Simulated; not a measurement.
# F6HOW with multiplicity 2: two geometries relaxed

Aim: relax the geometries before and after the reaction (atom abstraction by a radical), and see whether they are two minima and how far apart in energy. Meant to form: F2–F9; to break: W1–F2. The start is a guess near the saddle point, from which both ends are pulled out.

All numbers below are computed with an electronic-structure code (UKS PBE/def2-SVP).

## Step 1: Starting point

Bond lengths: W1–F2 2.100 Å, W1–O3 1.940 Å, O3–H4 1.010 Å, W1–F5 1.850 Å, W1–F6 1.850 Å, W1–F7 1.850 Å, W1–F8 1.850 Å. Angles (14 of 16 angles, heavy atoms first): F2–W1–O3 90.0°, F2–W1–F5 90.0°, F2–W1–F6 90.0°, F2–W1–F7 90.0°, F2–W1–F8 180.0°, O3–W1–F5 90.0°, O3–W1–F6 180.0°, O3–W1–F7 90.0°, O3–W1–F8 90.0°, F5–W1–F6 90.0°, F5–W1–F7 180.0°, F5–W1–F8 90.0°, F6–W1–F7 90.0°, F6–W1–F8 90.0°.

As a file:

```xyz
9

W     0.0000    0.0000    0.0000
F     0.0000    0.0000    2.1000
O     1.9400    0.0000    0.0000
H     2.2771   -0.9519   -0.0197
F     0.0000    1.8500    0.0000
F    -1.8500    0.0000    0.0000
F     0.0000   -1.8500    0.0000
F     0.0000    0.0000   -1.8500
F     0.0000    0.0000    3.5400
```

## Step 2: Pulling towards end A

Springs on the bonds that form and break draw the guess towards this end; the thresholds are loose.

The input, input.yaml:

```yaml
crystal:
  periodic: [false, false, false]
  atoms:
    - { symbol: W, position_ang: [0.0, 0.0, 0.0] }
    - { symbol: F, position_ang: [0.0, 0.0, 2.1] }
    - { symbol: O, position_ang: [1.94, 0.0, 0.0] }
    - { symbol: H, position_ang: [2.2771, -0.9519, -0.0197] }
    - { symbol: F, position_ang: [0.0, 1.85, 0.0] }
    - { symbol: F, position_ang: [-1.85, 0.0, 0.0] }
    - { symbol: F, position_ang: [0.0, -1.85, 0.0] }
    - { symbol: F, position_ang: [0.0, 0.0, -1.85] }
    - { symbol: F, position_ang: [0.0, 0.0, 3.54] }
magnetization:
  spin_polarized: true
  initial_magnetization: 1
basis:
  gaussian: { orbitals: def2-SVP }
hamiltonian:
  xc: pbe
relax:
  f_tol: 0.15
  max_steps: 25
  restrain:
    - { distance: [1, 8], at: 2.34, k: 30.0 }
    - { distance: [0, 1], at: 1.85, k: 30.0 }
```

On the command line:

```console
$ dft run input.yaml --threads 4 --pin off --max-ram 5120MiB --backend cpu --events-out ev --progress --plain --runs-dir out
```

Output, cut to the lines that bear on the results:

```text
Warning: RAYON_NUM_THREADS=4 ignored (pool sized by the plan → 4); use --threads N
[...]
Functional definition: PBE
[...]
1396 factors; their error is unknown
[...]
mean field -20161.50622243 eV, -740.9216877145 hartree, gradient 5.0e-6 eV, S^2 0.753896; 10 other end points of the search recorded, 0 dependent functions left out
[...]
reference -20161.50629484 eV, -740.9216903755 hartree; 39, 38 occupied and 96, 97 virtual orbitals, 1396 factors
relax step   1: F+E_penalty+E_count = -20161.50622243 eV  Δ(F+E_penalty+E_count) = +0.000e0 eV  max|allowed force component| = 1.311e1 eV/Å  E_restraint = 13.08750000 eV  max|allowed force component, restraints' pulls added| = 4.761e1 eV/Å  Δτ_max = 0.0000 Å  (320 SCF iters, accepted)
[...]
relax step   6: F+E_penalty+E_count = -20164.35258291 eV  Δ(F+E_penalty+E_count) = -8.693e-3 eV  max|allowed force component| = 7.747e-1 eV/Å  E_restraint = 0.00434044 eV  max|allowed force component, restraints' pulls added| = 7.747e-1 eV/Å  Δτ_max = 0.1135 Å  (78 SCF iters, accepted)
[...]
relax step   7: F+E_penalty+E_count = -20164.38123721 eV  Δ(F+E_penalty+E_count) = -2.865e-2 eV  max|allowed force component| = 5.058e-1 eV/Å  E_restraint = 0.00309165 eV  max|allowed force component, restraints' pulls added| = 1.158e-1 eV/Å  Δτ_max = 0.2000 Å  (84 SCF iters, accepted)
  distance F 1 - F 8 = 2.3408 Å
  distance W 0 - F 1 = 1.8643 Å
1396 factors; their error is unknown
[...]
mean field -20164.38123721 eV, -741.0273425589 hartree, gradient 2.3e-6 eV, S^2 0.750853; 9 other end points of the search recorded, 0 dependent functions left out
[...]
reference -20164.38130852 eV, -741.0273451796 hartree; 39, 38 occupied and 96, 97 virtual orbitals, 1396 factors
Total energy: -20164.38130852 eV, -741.0273451796 hartree
Atom 0 at    -0.017514    -0.030138    -0.049211 Å, force    -0.015554     0.090108    -0.470397 eV/Å
Atom 1 at    -0.168483    -0.000487     1.808762 Å, force    -0.018833    -0.008979     0.505764 eV/Å
Atom 2 at     1.828574    -0.211571    -0.001478 Å, force    -0.114475    -0.115795     0.015159 eV/Å
Atom 3 at     2.668477    -0.699418    -0.003207 Å, force     0.042394     0.006044     0.005983 eV/Å
Atom 4 at     0.082087     1.834117    -0.029893 Å, force    -0.061038     0.011563    -0.001040 eV/Å
Atom 5 at    -1.884961     0.018696    -0.114646 Å, force     0.019037     0.059300     0.016546 eV/Å
Atom 6 at    -0.206317    -1.894936    -0.053792 Å, force     0.097954    -0.021810     0.002853 eV/Å
Atom 7 at    -0.049923     0.015302    -1.918524 Å, force     0.040255    -0.018050    -0.000295 eV/Å
Atom 8 at     0.115159     0.016535     4.132288 Å, force     0.010260    -0.002381    -0.074573 eV/Å
Dipole moment:     0.745658    -0.191374    -0.116137 e Å
```

It took 64 s on 4 threads of Arm Neoverse V2, shared host; peak memory 0.4 GiB.

The steps of the relaxation:

```
step  energy from step 1 (eV)  largest force component (eV/Å)
   1                   0.0000                         13.1092
   2                  -2.4279                          2.0542
   3                  -2.6355                          2.2059
   4                  -2.7737                          0.6698
   5                  -2.8377                          0.6574
   6                  -2.8464                          0.7747
   7                  -2.8750                          0.5058
```

Step 1 is the start. Energies and forces in the table leave out the springs, which the log lists apart; the run stops on the force with the springs' pull added.

After: Bond lengths: W1–F2 1.864 Å, W1–O3 1.856 Å, O3–H4 0.971 Å, W1–F5 1.867 Å, W1–F6 1.869 Å, W1–F7 1.874 Å, W1–F8 1.870 Å. Angles (14 of 16 angles, heavy atoms first): F2–W1–O3 93.2°, F2–W1–F5 88.7°, F2–W1–F6 87.3°, F2–W1–F7 90.6°, F2–W1–F8 173.9°, O3–W1–F5 92.5°, O3–W1–F6 175.9°, O3–W1–F7 90.2°, O3–W1–F8 92.6°, F5–W1–F6 91.6°, F5–W1–F7 177.2°, F5–W1–F8 89.3°, F6–W1–F7 85.7°, F6–W1–F8 87.0°.

## Step 3: Relaxing end A

It starts where the restrained run ended.

The input, input.yaml:

```yaml
crystal:
  periodic: [false, false, false]
  atoms:
    - { symbol: W, position_ang: [-0.017514, -0.030138, -0.049211] }
    - { symbol: F, position_ang: [-0.168483, -0.000487, 1.808762] }
    - { symbol: O, position_ang: [1.828574, -0.211571, -0.001478] }
    - { symbol: H, position_ang: [2.668477, -0.699418, -0.003207] }
    - { symbol: F, position_ang: [0.082087, 1.834117, -0.029893] }
    - { symbol: F, position_ang: [-1.884961, 0.018696, -0.114646] }
    - { symbol: F, position_ang: [-0.206317, -1.894936, -0.053792] }
    - { symbol: F, position_ang: [-0.049923, 0.015302, -1.918524] }
    - { symbol: F, position_ang: [0.115159, 0.016535, 4.132288] }
magnetization:
  spin_polarized: true
  initial_magnetization: 1
basis:
  gaussian: { orbitals: def2-SVP }
hamiltonian:
  xc: pbe
relax:
  f_tol: 0.03
  max_steps: 50
```

On the command line:

```console
$ dft run input.yaml --threads 4 --pin off --max-ram 5120MiB --backend cpu --events-out ev --progress --plain --runs-dir out
```

Output, cut to the lines that bear on the results:

```text
Warning: RAYON_NUM_THREADS=4 ignored (pool sized by the plan → 4); use --threads N
[...]
[... 1 set-up line as earlier in the session ...]
[...]
1396 factors; their error is unknown
[...]
mean field -20164.38125154 eV, -741.0273430857 hartree, gradient 7.0e-6 eV, S^2 0.750853; 8 other end points of the search recorded, 0 dependent functions left out
[...]
reference -20164.38132260 eV, -741.0273456969 hartree; 39, 38 occupied and 96, 97 virtual orbitals, 1396 factors
relax step   1: F+E_penalty+E_count = -20164.38125154 eV  Δ(F+E_penalty+E_count) = +0.000e0 eV  max|allowed force component| = 5.059e-1 eV/Å  Δτ_max = 0.0000 Å  (222 SCF iters, accepted)
[...]
relax step   4: F+E_penalty+E_count = -20164.40493901 eV  Δ(F+E_penalty+E_count) = -8.411e-3 eV  max|allowed force component| = 4.386e-2 eV/Å  Δτ_max = 0.1179 Å  (56 SCF iters, accepted)
[...]
relax step   7: F+E_penalty+E_count = -20164.46356902 eV  Δ(F+E_penalty+E_count) = -2.370e-2 eV  max|allowed force component| = 2.000e-1 eV/Å  Δτ_max = 0.1990 Å  (53 SCF iters, accepted)
[...]
relax step  10: F+E_penalty+E_count = -20164.53694999 eV  Δ(F+E_penalty+E_count) = -2.208e-2 eV  max|allowed force component| = 1.366e-1 eV/Å  Δτ_max = 0.1947 Å  (51 SCF iters, accepted)
[...]
relax step  12: F+E_penalty+E_count = -20164.56196063 eV  Δ(F+E_penalty+E_count) = -1.988e-2 eV  max|allowed force component| = 4.642e-1 eV/Å  Δτ_max = 0.0664 Å  (44 SCF iters, accepted)
[...]
relax step  13: F+E_penalty+E_count = -20164.59525593 eV  Δ(F+E_penalty+E_count) = -3.330e-2 eV  max|allowed force component| = 1.143e0 eV/Å  Δτ_max = 0.1627 Å  (50 SCF iters, accepted)
[...]
1396 factors; their error is unknown
```

## Step 4: The log goes on: end point A relaxed

Output, continued, cut to the lines that bear on the results:

```text
mean field -20164.63379442 eV, -741.0366238652 hartree, gradient 2.3e-5 eV, S^2 0.751406; 0 other end points of the search recorded, 0 dependent functions left out
[...]
reference -20164.63386605 eV, -741.0366264975 hartree; 39, 38 occupied and 96, 97 virtual orbitals, 1396 factors
relax step  14: F+E_penalty+E_count = -20164.63379442 eV  Δ(F+E_penalty+E_count) = -3.854e-2 eV  max|allowed force component| = 1.342e0 eV/Å  Δτ_max = 0.1940 Å  (50 SCF iters, accepted)
[...]
relax step  20: F+E_penalty+E_count = -20164.87986804 eV  Δ(F+E_penalty+E_count) = -8.212e-4 eV  max|allowed force component| = 1.363e-1 eV/Å  Δτ_max = 0.0329 Å  (41 SCF iters, accepted)
[...]
relax step  21: F+E_penalty+E_count = -20164.88112454 eV  Δ(F+E_penalty+E_count) = -1.257e-3 eV  max|allowed force component| = 2.930e-2 eV/Å  Δτ_max = 0.0280 Å  (41 SCF iters, accepted)
1396 factors; their error is unknown
[...]
Total energy: -20164.88119619 eV, -741.0457157124 hartree
Atom 0 at    -0.071705    -0.054686    -0.170039 Å, force     0.012147    -0.004025     0.015784 eV/Å
Atom 1 at    -0.322625    -0.041618     1.818348 Å, force    -0.019953    -0.002155     0.003116 eV/Å
Atom 2 at     1.650393    -0.242751     0.388937 Å, force     0.007750    -0.015719     0.017646 eV/Å
Atom 3 at     1.837750    -0.297992     1.420776 Å, force    -0.008457     0.013561    -0.005503 eV/Å
Atom 4 at     0.002274     1.809892    -0.245484 Å, force     0.003434     0.001697    -0.002786 eV/Å
Atom 5 at    -1.927458     0.142626     0.036342 Å, force    -0.005929    -0.002388    -0.004563 eV/Å
Atom 6 at    -0.392295    -1.892749    -0.258856 Å, force    -0.003960     0.001318    -0.005687 eV/Å
Atom 7 at     0.169942    -0.075163    -2.007834 Å, force     0.001285     0.004424     0.011289 eV/Å
Atom 8 at     1.420824    -0.299458     2.788108 Å, force     0.013683     0.003287    -0.029296 eV/Å
Dipole moment:     0.262334    -0.025023    -0.094387 e Å
```

It took 99 s on 4 threads of Arm Neoverse V2, shared host; peak memory 0.39 GiB.

The steps of the relaxation:

```
step  energy from step 1 (eV)  largest force component (eV/Å)
   1                   0.0000                          0.5059
   2                  -0.0090                          0.1601
   3                  -0.0153                          0.0438
   4                  -0.0237                          0.0439
   5                  -0.0392                          0.1441
   6                  -0.0586                          0.2481
   7                  -0.0823                          0.2000
   8                  -0.1077                          0.1901
   9                  -0.1336                          0.1901
  10                  -0.1557                          0.1366
  11                  -0.1608                          0.4284
  12                  -0.1807                          0.4642
  13                  -0.2140                          1.1430
  14                  -0.2525                          1.3421
  15                  -0.3282                          1.1434
  16                  -0.4292                          0.7756
  17                  -0.4744                          0.2977
  18                  -0.4879                          0.2584
  19                  -0.4978                          0.1024
  20                  -0.4986                          0.1363
  21                  -0.4999                          0.0293
```

Step 1 is the start.

After: Bond lengths: W1–F2 2.004 Å, W1–O3 1.820 Å, O3–H4 1.050 Å, W1–F5 1.868 Å, W1–F6 1.878 Å, W1–F7 1.868 Å, W1–F8 1.854 Å. Angles (14 of 16 angles, heavy atoms first): F2–W1–O3 79.3°, F2–W1–F5 92.2°, F2–W1–F6 76.5°, F2–W1–F7 91.8°, F2–W1–F8 179.6°, O3–W1–F5 94.5°, O3–W1–F6 155.8°, O3–W1–F7 94.3°, O3–W1–F8 100.4°, F5–W1–F6 86.5°, F5–W1–F7 170.9°, F5–W1–F8 88.0°, F6–W1–F7 86.5°, F6–W1–F8 103.8°.

(Part 1 of 2 ends here.)
